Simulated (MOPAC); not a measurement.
**PM6-D3 (COSMO water, electric field (0.1, 1, -0.5) V/angstrom) run of CH7AlBFOSi (SMILES O[CH]([SiH3])[AlH][BH]F)**

Aim: a structure relaxation of CH7AlBFOSi. 

Program for the calculation: MOPAC 23.2.5.

4 further runs of the same task are left out: 4 set aside as unsound or not needed.

**1. The molecule**

CH7AlBFOSi has 13 atoms, charge 0, and is taken as a singlet. SMILES: `O[CH]([SiH3])[AlH][BH]F`. The run starts from this shape.

Bond lengths: O1–C2 1.400 Å, C2–Si3 1.872 Å, C2–Al4 1.993 Å, Al4–B5 2.066 Å, B5–F6 1.444 Å, O1–H7 0.993 Å, C2–H8 1.113 Å, Si3–H9 1.470 Å, Si3–H10 1.470 Å, Si3–H11 1.471 Å, Al4–H12 1.597 Å, B5–H13 1.181 Å. Some angles: O1–C2–Si3 110.2°, O1–C2–Al4 108.9°, Si3–C2–Al4 109.5°, C2–Al4–B5 116.2°, Al4–B5–F6 120.1°, O1–C2–H8 110.7°, Si3–C2–H8 110.4°, Al4–C2–H8 107.1°, C2–O1–H7 106.5°, C2–Si3–H9 109.7°.

**2. A structure relaxation at PM6-D3 (COSMO water, electric field (0.1, 1, -0.5) V/angstrom)**

Input file input.mop:

```
PM6-D3 CYCLES=200 SINGLET EPS=78.4 LBFGS FIELD=(0.1,1.0,-0.5) GNORM=0.1 THREADS=1 AUX(PRECISION=6)


O    0.000000  1    0.000000  1    0.000000  1     0   0   0
C    1.399957  1    0.000000  1    0.000000  1     1   0   0
Si   1.872418  1  110.193558  1    0.000000  1     2   1   0
Al   1.993040  1  108.888566  1  120.075211  1     2   1   3
B    2.065779  1  116.176126  1  300.797648  1     4   2   1
F    1.444096  1  120.072425  1  359.853427  1     5   4   2
H    0.992594  1  106.524581  1   78.116672  1     1   2   3
H    1.112678  1  110.696745  1  237.566146  1     2   1   3
H    1.470090  1  109.685902  1   58.711061  1     3   2   1
H    1.470128  1  109.254621  1  298.937685  1     3   2   1
H    1.470735  1  109.627460  1  179.014232  1     3   2   1
H    1.596520  1  120.708501  1  120.466689  1     4   2   1
H    1.180967  1  119.921706  1  179.890298  1     5   4   2
```

The run is started by

```bash
obabel -:"O[CH]([SiH3])[AlH][BH]F" --gen3d -omopin -xk "PM6-D3 CYCLES=200 SINGLET EPS=78.4 LBFGS FIELD=(0.1,1.0,-0.5) GNORM=0.1 THREADS=1 AUX(PRECISION=6)" -O input.mop
mopac input.mop
```

input.out:

```text
MOPAC v23.2.5
PM6-D3 CALCULATION RESULTS
[...]
 *  GNORM      - EXIT WHEN GRADIENT NORM DROPS BELOW 0.100
[...]
           Empirical Formula: C H7 O Si Al B F  =    13 atoms
      MOLECULAR POINT GROUP   :   C1
[...]
 CYCLE:     1 TIME:   0.027 TIME LEFT:  2.00D  GRAD.:    99.073 HEAT: -106.3435
[...]
 CYCLE:   123 TIME:   0.016 TIME LEFT:  2.00D  GRAD.:     0.259 HEAT: -249.5791
[...]
     HERBERTS TEST WAS SATISFIED IN BFGS
     SCF FIELD WAS ACHIEVED
[...]
          FINAL HEAT OF FORMATION =       -249.65651 KCAL/MOL =   -1044.56282 KJ/MOL
          VAN DER WAALS AREA      =        158.96 SQUARE ANGSTROMS
          DIELECTRIC ENERGY       =         -4.04696 EV
          COSMO AREA              =        158.96 SQUARE ANGSTROMS
          COSMO VOLUME            =        154.89 CUBIC ANGSTROMS
          GRADIENT NORM           =          3.56842          =       0.98970 PER ATOM
          IONIZATION POTENTIAL    =          9.255480 EV
          HOMO LUMO ENERGIES (EV) =         -9.255 -2.125
          NO. OF FILLED LEVELS    =         17
          MOLECULAR WEIGHT        =        119.9411         POINT GROUP:  C1
[...]
              NET ATOMIC CHARGES AND DIPOLE CONTRIBUTIONS
  ATOM NO.   TYPE          CHARGE      No. of ELECS.   s-Pop       p-Pop       d-Pop
    1          O          -0.303777        6.3038     1.80478     4.49900
    2          C           0.262678        3.7373     1.26504     2.47228
    3         Si          -0.882102        4.8821     1.07974     2.36470     1.43766
    4         Al           0.820562        2.1794     1.15896     0.98121     0.03926
    5          B           0.315849        2.6842     1.21736     1.46679
    6          F          -0.405681        7.4057     1.94962     5.45606
    7          H           0.476935        0.5231     0.52307
    8          H           0.208293        0.7917     0.79171
    9          H          -0.247207        1.2472     1.24721
   10          H          -0.088841        1.0888     1.08884
   11          H          -0.329839        1.3298     1.32984
   12          H          -0.003147        1.0031     1.00315
[...]
 DIPOLE           X         Y         Z       TOTAL
 POINT-CHG.    -2.463   -18.419    10.672    21.429
 HYBRID        -1.072     1.083    -1.750     2.320
 SUM           -3.535   -17.336     8.922    19.815
[...]
 * JOB ENDED NORMALLY *
[...]
```

Wall time 2 s (1 thread of Arm Neoverse N1, shared host).

Step by step:

| step | energy from the first frame kept (eV) |
| --- | --- |
| 0 | 0.0000 |
| 5 | -1.0547 |
| 10 | -1.8373 |
| 15 | -2.3747 |
| 20 | -3.0807 |
| 25 | -3.4481 |
| 30 | -3.8510 |
| 35 | -4.9093 |
| 40 | -5.1939 |
| 45 | -5.7053 |
| 50 | -5.8597 |
| 55 | -6.0097 |
| 60 | -6.1073 |
| 65 | -6.1356 |
| 70 | -6.1544 |
| 75 | -6.1893 |
| 80 | -6.1655 |
| 85 | -6.2008 |
| 90 | -6.2133 |
| 95 | -6.2116 |
| 100 | -6.2113 |
| 105 | -6.2109 |
| 110 | -6.2104 |
| 115 | -6.2110 |
| 120 | -6.2106 |
| 122 | -6.2113 |

After the run. Bond lengths: O1–C2 1.280 Å, C2–Si3 2.030 Å, Si3–Al4 2.026 Å, Al4–B5 1.980 Å, B5–F6 1.366 Å, O1–H7 1.091 Å, C2–H8 1.127 Å, Si3–H9 1.536 Å, Si3–H10 1.511 Å, Si3–H11 1.519 Å, Si3–H12 1.516 Å, B5–H13 1.193 Å. Some angles: O1–C2–Si3 119.7°, C2–Si3–Al4 76.6°, Si3–Al4–B5 165.7°, Al4–B5–F6 93.0°, O1–C2–H8 115.6°, Si3–C2–H8 124.6°, C2–O1–H7 113.8°, C2–Si3–H9 172.0°, C2–Si3–H10 88.8°, C2–Si3–H11 95.4°.

**3. What came out**

At PM6-D3 (COSMO water, electric field (0.1, 1, -0.5) V/angstrom):

```
         quantity            value
    dipole moment          19.81 D
    HOMO–LUMO gap          7.13 eV
heat of formation  -249.7 kcal/mol
```

**Reading.** At the final geometry: Bond lengths: O1–C2 1.280 Å, C2–Si3 2.030 Å, Si3–Al4 2.026 Å, Al4–B5 1.980 Å, B5–F6 1.366 Å, O1–H7 1.091 Å, C2–H8 1.127 Å, Si3–H9 1.536 Å, Si3–H10 1.511 Å, Si3–H11 1.519 Å, Si3–H12 1.516 Å, B5–H13 1.193 Å. Some angles: O1–C2–Si3 119.7°, C2–Si3–Al4 76.6°, Si3–Al4–B5 165.7°, Al4–B5–F6 93.0°, O1–C2–H8 115.6°, Si3–C2–H8 124.6°, C2–O1–H7 113.8°, C2–Si3–H9 172.0°, C2–Si3–H10 88.8°, C2–Si3–H11 95.4°. The optimisation stopped short of its gradient threshold. The optimisation took 122 steps and changed the energy by -6.211 eV. Bonds broke or formed on the way.
